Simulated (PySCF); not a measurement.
# Si2N3H6 (SMILES [NH][SiH]1N[SiH2]N1): levels of theory compared

We compute a comparison of 6 runs (UMP2/STO-3G, UMP2/3-21G, UMP2/6-31G, UMP2/6-31G*, UMP2/6-31G**, UMP2/6-311G**) of Si2N3H6. 

The results are computed with PySCF 2.14.0.

### 1 Starting point

The species is Si2N3H6 (11 atoms), meant as a doublet with charge 0. As SMILES, `[NH][SiH]1N[SiH2]N1`. Geometry: relaxed at GFN2-xTB. This is one conformer, not always the lowest.

Bond lengths: N1–Si2 1.660 Å, Si2–N3 1.786 Å, N3–Si4 1.737 Å, Si2–N5 1.785 Å, Si4–N5 1.738 Å, N1–H6 1.008 Å, Si2–H7 1.454 Å, N3–H8 1.005 Å, Si4–H9 1.458 Å, Si4–H10 1.457 Å, N5–H11 1.004 Å. Some angles: N1–Si2–N3 110.1°, N1–Si2–N5 110.2°, N3–Si2–N5 81.1°, Si2–N3–Si4 97.0°, N3–Si4–N5 83.9°, Si2–N5–Si4 97.0°, N1–Si2–H7 131.9°, N3–Si2–H7 105.8°, N5–Si2–H7 105.9°, Si2–N1–H6 122.1°.

### 2 A single-point energy at UMP2/STO-3G (run 1)

run.py reads:

```python
from pyscf import gto, mp

molecule = gto.Mole()
molecule.atom = '''
N     -0.636590     1.971370     0.635730
Si     0.083850     0.516380     0.981180
N     -0.874460    -0.823130     0.291480
Si     0.117540    -1.094080    -1.108730
N      1.184540     0.044200    -0.342790
H     -0.717220     2.704740     1.322130
H      0.679470    -0.008280     2.199550
H     -1.877290    -0.874700     0.322810
H     -0.446300    -0.681710    -2.388000
H      0.685960    -2.435410    -1.096850
H      1.800490     0.680630    -0.816520
'''
molecule.max_memory = 1860
molecule.spin = 1
molecule.verbose = 4
molecule.basis = 'sto-3g'
molecule.build()

mf = molecule.UHF()
mf.conv_tol = 1e-10
mf.kernel()
if not mf.converged:
    mf = mf.newton().run(mf.mo_coeff, mf.mo_occ)

pt = mp.MP2(mf, frozen=13).run()
e_final = pt.e_tot
print('E = %.10f Eh' % e_final)
```

The run is started by

```
OMP_NUM_THREADS=1 python run.py
```

The log of the run:

```text
PySCF version 2.14.0

[... 119 lines left out ...]
converged SCF energy = -735.922026593955  <S^2> = 0.75945851  2S+1 = 2.0094362
[... 1 line left out ...]
******** <class 'pyscf.mp.ump2.UMP2'> ********
nocc = (np.int64(15), np.int64(14)), nmo = (26, 26)
frozen orbitals 13
E(UMP2) = -736.10745112025  E_corr = -0.185424526295247
E(SCS-UMP2) = -736.1219192942  E_corr = -0.199892700245789
E_corr(same-spin) = -0.0260962284328924
E_corr(oppo-spin) = -0.159328297862354
E = -736.1074511202 Eh
```

Wall time 0.68 s (1 thread of Intel Xeon 6975P-C (Granite Rapids), shared host); peak memory 0.12 GiB.

### 3 A single-point energy at UMP2/3-21G (run 2)

input.py reads:

```python
# [NH][SiH]1N[SiH2]N1
from pyscf import gto, scf, mp

mol = gto.M(
    atom=[
    ('N', (-0.636590, 1.971370, 0.635730)),
    ('Si', (0.083850, 0.516380, 0.981180)),
    ('N', (-0.874460, -0.823130, 0.291480)),
    ('Si', (0.117540, -1.094080, -1.108730)),
    ('N', (1.184540, 0.044200, -0.342790)),
    ('H', (-0.717220, 2.704740, 1.322130)),
    ('H', (0.679470, -0.008280, 2.199550)),
    ('H', (-1.877290, -0.874700, 0.322810)),
    ('H', (-0.446300, -0.681710, -2.388000)),
    ('H', (0.685960, -2.435410, -1.096850)),
    ('H', (1.800490, 0.680630, -0.816520)),
],
    max_memory=1860,
    spin=1,
    basis='3-21g',
    verbose=3,
)

mf = scf.UHF(mol)
mf.conv_tol = 1e-10
mf.kernel()
if not mf.converged:
    mf = mf.newton().run(mf.mo_coeff, mf.mo_occ)

pt = mp.MP2(mf, frozen=13).run()
energy = pt.e_tot
print('Final energy', energy)
```

The run is started by

```
OMP_NUM_THREADS=1 python input.py
```

The log of the run:

```text
converged SCF energy = -740.741505653656  <S^2> = 0.75811555  2S+1 = 2.0080991
E(UMP2) = -741.125671156775  E_corr = -0.384165503119259
E(SCS-UMP2) = -741.126878993579  E_corr = -0.385373339923557
Final energy -741.1256711567748
```

Run time: 1 s. Hardware: 1 thread of Intel Xeon 6975P-C (Granite Rapids), shared host; peak memory 0.15 GiB.

Runs 3 to 5 aren't shown in full; the table further down has their settings and results.

### 4 A single-point energy at UMP2/6-311G(d,p) (run 6)

job.py reads:

```python
from pyscf import gto, scf, mp

system = gto.M(
    atom='''
N     -1.202981     3.725349     1.201356
Si     0.158454     0.975817     1.854161
N     -1.652490    -1.555490     0.550817
Si     0.222118    -2.067512    -2.095196
N      2.238456     0.083526    -0.647779
H     -1.355349     5.111218     2.498464
H      1.284012    -0.015647     4.156547
H     -3.547564    -1.652943     0.610022
H     -0.843385    -1.288245    -4.512666
H      1.296277    -4.602258    -2.072746
H      3.402433     1.286204    -1.542999
''',
    basis='6-311g**',
    spin=1,
    max_memory=1860,
    charge=0,
    unit='bohr',
    verbose=4,
)

calc0 = scf.UHF(system)
calc0.conv_tol = 1e-10
calc0.kernel()
if not calc0.converged:
    calc0 = calc0.newton().run(calc0.mo_coeff, calc0.mo_occ)

pt = mp.MP2(calc0, frozen=13).run()
energy = pt.e_tot
print('E(%s) = %.9f' % ('MP2', energy))
```

The run is started by

```
OMP_NUM_THREADS=1 python job.py
```

The log of the run:

```text
PySCF version 2.14.0

[... 127 lines left out ...]
converged SCF energy = -744.79942492763  <S^2> = 0.75880001  2S+1 = 2.0087807
[... 1 line left out ...]
******** <class 'pyscf.mp.ump2.UMP2'> ********
nocc = (np.int64(15), np.int64(14)), nmo = (129, 129)
frozen orbitals 13
E(UMP2) = -745.486500802693  E_corr = -0.687075875063622
E(SCS-UMP2) = -745.480676902546  E_corr = -0.681251974916336
E_corr(same-spin) = -0.165275855953857
E_corr(oppo-spin) = -0.521800019109765
E(MP2) = -745.486500803
```

It took 22 s on 1 thread of Intel Xeon 6975P-C (Granite Rapids), shared host; peak memory 0.92 GiB.

### 5 The series

| run | level | energy (Eh) | dipole moment (D) of the reference | HOMO energy (eV) | LUMO energy (eV) | wall time |
| --- | --- | --- | --- | --- | --- | --- |
| 1 | UMP2/STO-3G | -736.107451 | 2.03 | -6.85 | 6.72 | 0.68 s |
| 2 | UMP2/3-21G | -741.125671 | 3.13 | -9.63 | 1.33 | 1 s |
| 3 | UMP2/6-31G | -744.899810 | 2.91 | -9.96 | 0.83 | 1.5 s |
| 4 | UMP2/6-31G* (spherical functions) | -745.301047 | 2.83 | -9.76 | 1.15 | 2.9 s |
| 5 | UMP2/6-31G** (spherical functions) | -745.356922 | 2.79 | -9.76 | 1.15 | 4.8 s |
| 6 | UMP2/6-311G** | -745.486501 | 2.75 | -9.88 | 0.96 | 22 s |

### 6 Results

| quantity | value |
| --- | --- |
| run 6: total energy | -745.48650 Eh |
| run 6: dipole moment (Hartree–Fock density) | 2.75 D |
| run 6: HOMO energy (Hartree–Fock orbitals) (highest over α and β) | -9.88 eV |
| run 6: LUMO energy (Hartree–Fock orbitals) (lowest over α and β) | 0.96 eV |
| run 6: correlation energy (13 core orbitals frozen) | -687.1 mEh |
| run 6: ⟨S²⟩ of the reference determinant | 0.759 |

**Reading.** In run 1 the basis is minimal, so the values are rough. All runs together took 33 s, the longest 22 s.
